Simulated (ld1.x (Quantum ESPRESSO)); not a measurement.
# A PAW potential for erbium, from input to tests

Task: generate the file, and judge it by its errors in other configurations, its logarithmic derivatives, its ghosts and its cutoff.

Program: ld1.x (Quantum ESPRESSO) 7.5. Reference atom: LDA (PW92), scalar-relativistic, spherical and spin-unpolarised. All values are calculated.

### 1 Starting point

Typed settings, in words:

| Item | Value |
| --- | --- |
| element | erbium (Er, Z = 68) |
| type | PAW |
| frozen core | [Kr] 4d10 |
| valence charge | 22 |
| reference configuration | 4f12 5s2 5p6 5d0 6s1 6p1 |
| partial waves | 5s (bound): rcut 1.60, rcutus 1.80 bohr; 6s (bound): rcut 1.60, rcutus 1.80 bohr; 5p (bound): rcut 2.35, rcutus 2.70 bohr; 6p (bound): rcut 2.35, rcutus 2.70 bohr; 5d (bound, empty): rcut 3.05, rcutus 3.60 bohr; 5d channel at 0.15 Ry: rcut 3.05, rcutus 3.60 bohr; 4f (bound): rcut 1.30, rcutus 1.35 bohr; 4f channel at 0.15 Ry: rcut 1.30, rcutus 1.35 bohr |
| local potential | all-electron potential smoothed inside 2.70 bohr (lloc = -1) |
| core correction | Bessel-smoothed model core, default radius (core density twice the valence density) |
| augmentation charge | PSQ, inside the norm-conserving radii |

The outer shells as boxes (Hund's rule for the drawing; the calculation is spin-unpolarised):

```
[Kr] core
4d [↑↓][↑↓][↑↓][↑↓][↑↓]
4f [↑↓][↑↓][↑↓][↑↓][↑↓][↑ ][↑ ]
5s [↑↓]
5p [↑↓][↑↓][↑↓]
5d [  ][  ][  ][  ][  ]
6s [↑ ]
6p [↑ ][  ][  ]
```

### 2 The generation run

Contents of Er.in:

```
 &input
   title='Er', zed=68., rel=1, dft='PW', iswitch=3,
   config='[Xe] 4f12 5d0 6s1 6p1',
   nld=4, rlderiv=3.90, eminld=-6.0, emaxld=5.0, deld=0.02
 /
 &inputp
   pseudotype=3, lpaw=.true., tm=.true., lloc=-1, rcloc=2.70,
   nlcc=.true., new_core_ps=.true.,
   which_augfun='PSQ', rmatch_augfun_nc=.true.,
   file_pseudopw='Er.UPF', file_wfcaegen='ae.wfc', file_wfcncgen='nc.wfc', file_beta='beta', file_chi='chi', file_wfcusgen='us.wfc'
 /
8
5S  1  0   2.00   0.00  1.60  1.80  0.0
6S  2  0   1.00   0.00  1.60  1.80  0.0
5P  2  1   6.00   0.00  2.35  2.70  0.0
6P  3  1   1.00   0.00  2.35  2.70  0.0
5D  3  2   0.00   0.00  3.05  3.60  0.0
5D  3  2   0.00   0.15  3.05  3.60  0.0
4F  4  3  12.00   0.00  1.30  1.35  0.0
4F  4  3   0.00   0.15  1.30  1.35  0.0
 &test
   configts(1)='4f12 5s2 5p6 5d0 6s1 6p1'
 /
```

Run with:

```bash
$ ld1.x < Er.in > Er.out
```

What the program wrote to Er.out (without the banner and most projector matrices):

```text
     Program LD1 v.7.5
     --------------------------- All-electron run ----------------------------

     Er
     scalar relativistic calculation

     atomic number is 68.00
     dft =PW   lsd =0 sic =0 latt =0  beta=0.20 tr2=1.0E-14
     Exchange-correlation= PW
                           (   1   4   0   0   0   0   0)
     mesh =1267 r(mesh) = 100.03222 a.u. xmin = -7.00 dx = 0.01250
     1 Ry =  13.60569312 eV, c = 137.03599908

     n l     nl                  e(Ry)          e(Ha)          e(eV)
     1 0     1S 1( 2.00)     -4213.4558     -2106.7279    -57326.9868
     2 0     2S 1( 2.00)      -708.0175      -354.0087     -9633.0682
     2 1     2P 1( 6.00)      -626.4654      -313.2327     -8523.4954
     3 0     3S 1( 2.00)      -158.6837       -79.3418     -2159.0012
     3 1     3P 1( 6.00)      -133.8795       -66.9398     -1821.5236
     4 0     4S 1( 2.00)       -31.3462       -15.6731      -426.4863
     4 1     4P 1( 6.00)       -23.1847       -11.5924      -315.4443
     3 2     3D 1(10.00)      -102.7772       -51.3886     -1398.3556
     5 0     5S 1( 2.00)        -3.9396        -1.9698       -53.6005
     5 1     5P 1( 6.00)        -2.0645        -1.0323       -28.0891
     4 2     4D 1(10.00)       -12.2536        -6.1268      -166.7192
     4 3     4F 1(12.00)        -0.3590        -0.1795        -4.8847
     5 2     5D 1( 0.00)        -0.1601        -0.0801        -2.1788
     6 0     6S 1( 1.00)        -0.3582        -0.1791        -4.8737
     6 1     6P 1( 1.00)        -0.1363        -0.0682        -1.8545

     final scf error:  6.8E-16 reached in  29 iterations

     Etot =  -26156.004740 Ry,  -13078.002370 Ha, -355870.573810 eV

     Ekin =   28354.284330 Ry,   14177.142165 Ha,  385779.691315 eV
     Encl =  -64204.287337 Ry,  -32102.143668 Ha, -873543.830685 eV
     Eh   =   10232.629609 Ry,    5116.314804 Ha,  139222.018297 eV
     Exc  =    -538.631341 Ry,    -269.315671 Ha,   -7328.452737 eV

     normalization and overlap integrals

     s(1S/1S) =  1.000000  <r> =   0.0204  <r2> =    0.0006  r(max) =   0.0128
     s(2S/2S) =  1.000000  <r> =   0.0865  <r2> =    0.0088  r(max) =   0.0728
     s(2P/2P) =  1.000000  <r> =   0.0767  <r2> =    0.0072  r(max) =   0.0596
     s(3S/3S) =  1.000000  <r> =   0.2256  <r2> =    0.0581  r(max) =   0.2081
     s(3P/3P) =  1.000000  <r> =   0.2247  <r2> =    0.0585  r(max) =   0.2030
     s(4S/4S) =  1.000000  <r> =   0.5084  <r2> =    0.2919  r(max) =   0.4750
     s(4P/4P) =  1.000000  <r> =   0.5394  <r2> =    0.3312  r(max) =   0.4931
     s(3D/3D) =  1.000000  <r> =   0.2039  <r2> =    0.0488  r(max) =   0.1662
     s(5S/5S) =  1.000000  <r> =   1.2522  <r2> =    1.7686  r(max) =   1.1113
     s(5P/5P) =  1.000000  <r> =   1.4956  <r2> =    2.5546  r(max) =   1.2751
     s(4D/4D) =  1.000000  <r> =   0.5841  <r2> =    0.3963  r(max) =   0.5120
     s(4F/4F) =  1.000000  <r> =   0.8289  <r2> =    0.9594  r(max) =   0.5056
     s(5D/5D) =  1.000000  <r> =   3.1650  <r2> =   12.7504  r(max) =   2.0503
     s(6S/6S) =  1.000000  <r> =   3.8496  <r2> =   16.8978  r(max) =   3.2155
     s(6P/6P) =  1.000000  <r> =   5.5144  <r2> =   34.9524  r(max) =   4.5631

     ------------------------ End of All-electron run ------------------------

     --------------------- Generating PAW atomic setup --------------------

      Generating local potential from pseudized AE potential:
      Matching radius rcloc =   2.7000

      Local pseudo, rcloc= 2.733 Estimated cut-off energy=     3.27 Ry

      Computing core charge for nlcc:

       r > 0.67 : true rho core
      Core charge pseudized with two Bessel functions
      Integrated core pseudo-charge :  27.16
      Wfc-us  5S rcutus= 1.787  Estimated cut-off energy=    16.66 Ry
      Wfc-us  6S rcutus= 1.787  Estimated cut-off energy=    32.03 Ry
      Wfc-us  5P rcutus= 2.733  Estimated cut-off energy=    11.66 Ry
      Wfc-us  6P rcutus= 2.733  Estimated cut-off energy=    21.94 Ry
      Wfc-us  5D rcutus= 3.598  Estimated cut-off energy=     8.87 Ry
      Wfc-us  5D rcutus= 3.598  Estimated cut-off energy=    12.16 Ry
      Wfc-us  4F rcutus= 1.357  Estimated cut-off energy=    86.41 Ry
      Wfc-us  4F rcutus= 1.357  Estimated cut-off energy=    96.38 Ry

     Required augmentation: PSQ   radius:    3.600000

     Q pseudized with Bessel functions
     Expected ecutrho=     352.2247 due to l1=  3   l2=  3

     Estimated PAW energy = -869.414787 Ryd

     The PAW screened D coefficients
     0.30405     0.24820     0.00000     0.00000     0.00000     0.00000
     0.00000     0.00000
     0.24820     0.04971     0.00000     0.00000     0.00000     0.00000
     0.00000     0.00000
     0.00000     0.00000    -1.52804    -0.00452     0.00000     0.00000
     0.00000     0.00000
     0.00000     0.00000    -0.00452    -0.31597     0.00000     0.00000
     0.00000     0.00000
     0.00000     0.00000     0.00000     0.00000    -0.16407    -0.09355
     0.00000     0.00000
     0.00000     0.00000     0.00000     0.00000    -0.09355    -0.05341
     0.00000     0.00000
     0.00000     0.00000     0.00000     0.00000     0.00000     0.00000
    -4.24667    -2.07580
     0.00000     0.00000     0.00000     0.00000     0.00000     0.00000
    -2.07580    -1.03639

     The PAW descreened D coefficients (US)
    -3.19481    -1.00962     0.00000     0.00000     0.00000     0.00000
     0.00000     0.00000
    -1.00962    -0.31518     0.00000     0.00000     0.00000     0.00000
     0.00000     0.00000
     0.00000     0.00000     1.12840    -0.55522     0.00000     0.00000
     0.00000     0.00000
     0.00000     0.00000    -0.55522    -2.27721     0.00000     0.00000
     0.00000     0.00000
     0.00000     0.00000     0.00000     0.00000     0.44288     0.70176
     0.00000     0.00000
     0.00000     0.00000     0.00000     0.00000     0.70176     0.62328
     0.00000     0.00000
     0.00000     0.00000     0.00000     0.00000     0.00000     0.00000
    -0.00294     0.24667
     0.00000     0.00000     0.00000     0.00000     0.00000     0.00000
     0.24667     0.21438

     ------------------- End of pseudopotential generation -------------------

     [... the all-electron block is printed once more ...]


     Computing logarithmic derivative in   3.90306
     Computing logarithmic derivative in   3.90306
     Computing the partial wave expansion
     R is outside the sphere for l=    0 j= 0.00
     R is outside the sphere for l=    0 j= 0.00
     R is outside the sphere for l=    1 j= 0.00
     R is outside the sphere for l=    1 j= 0.00
     R is outside the sphere for l=    2 j= 0.00
     R is outside the sphere for l=    2 j= 0.00
     R is outside the sphere for l=    3 j= 0.00
     R is outside the sphere for l=    3 j= 0.00

     ---------------------- Testing the pseudopotential ----------------------

     Er
     scalar relativistic calculation

     atomic number is 68.00   valence charge is 22.00
     dft = SLA  PW   NOGX NOGC   lsd =0 sic =0 latt =0  beta=0.20 tr2=1.0E-14
     mesh =1267 r(mesh) = 100.03222 xmin = -7.00 dx = 0.01250

     n l     nl             e AE (Ry)        e PS (Ry)    De AE-PS (Ry)
     4 3     4F   1(12.00)       -0.35902       -0.35910        0.00008
     1 0     5S   1( 2.00)       -3.93956       -3.93963        0.00007
     2 1     5P   1( 6.00)       -2.06451       -2.06457        0.00006
     3 2     5D   1( 0.00)       -0.16014       -0.16017        0.00003
     2 0     6S   1( 1.00)       -0.35821       -0.35823        0.00002
     3 1     6P   1( 1.00)       -0.13630       -0.13632        0.00002

     eps = 5.3E-15  iter =  6

     Etot =  -26156.004740 Ry,  -13078.002370 Ha, -355870.573810 eV
     Etotps =  -869.414799 Ry,    -434.707399 Ha,  -11828.990945 eV

     Ekin =     718.239953 Ry,     359.119976 Ha,    9772.152388 eV
     Encl =   -1420.238395 Ry,    -710.119197 Ha,  -19323.327762 eV
     Ehrt =     371.214852 Ry,     185.607426 Ha,    5050.635353 eV
     Ecxc =    -538.631208 Ry,    -269.315604 Ha,   -7328.450925 eV
     (Ecc =    -110.019607 Ry,     -55.009803 Ha,   -1496.893009 eV)

     ---------------------- End of pseudopotential test ----------------------
```

It took 3 s on 1 thread of Neoverse-N1, shared host. This counts the later configuration tests of the new file too.

All-electron and pseudo partial waves u(r) = r·R(r), from the program's wave files:

```
r (bohr)    6s AE    6s PS    5d AE   5d PS
   0.180  -0.1072  -0.1719   0.1008  0.0008
   0.360   0.1488  -0.3116  -0.1837  0.0061
   0.540   0.0596  -0.3958  -0.1817  0.0199
   0.720  -0.1491  -0.4149  -0.0121  0.0448
   0.900  -0.2568  -0.3741   0.1716  0.0818
   1.080  -0.2490  -0.2880   0.3191  0.1304
   1.260  -0.1671  -0.1749   0.4243  0.1881
   1.440  -0.0505  -0.0504   0.4939  0.2513
   1.620   0.0742   0.0745   0.5365  0.3154
   1.800   0.1917   0.1917   0.5594  0.3757
   1.980   0.2946   0.2946   0.5682  0.4282
   2.160   0.3799   0.3799   0.5671  0.4694
   2.340   0.4473   0.4473   0.5590  0.4975
   2.520   0.4981   0.4981   0.5464  0.5123
   2.700   0.5342   0.5342   0.5306  0.5149
   2.880   0.5575   0.5575   0.5130  0.5075
   3.060   0.5700   0.5700   0.4942  0.4931
   3.240   0.5736   0.5736   0.4747  0.4748
   3.420   0.5700   0.5700   0.4550  0.4551
   3.600   0.5605   0.5605   0.4353  0.4353
   3.780   0.5464   0.5464   0.4157  0.4157
   3.960   0.5287   0.5287   0.3964  0.3964
   4.140   0.5083   0.5083   0.3774  0.3774
   4.320   0.4860   0.4860   0.3589  0.3589
   4.500   0.4625   0.4625   0.3409  0.3409
   4.680   0.4382   0.4382   0.3235  0.3235
```

(Continued in part 2 of 2.)
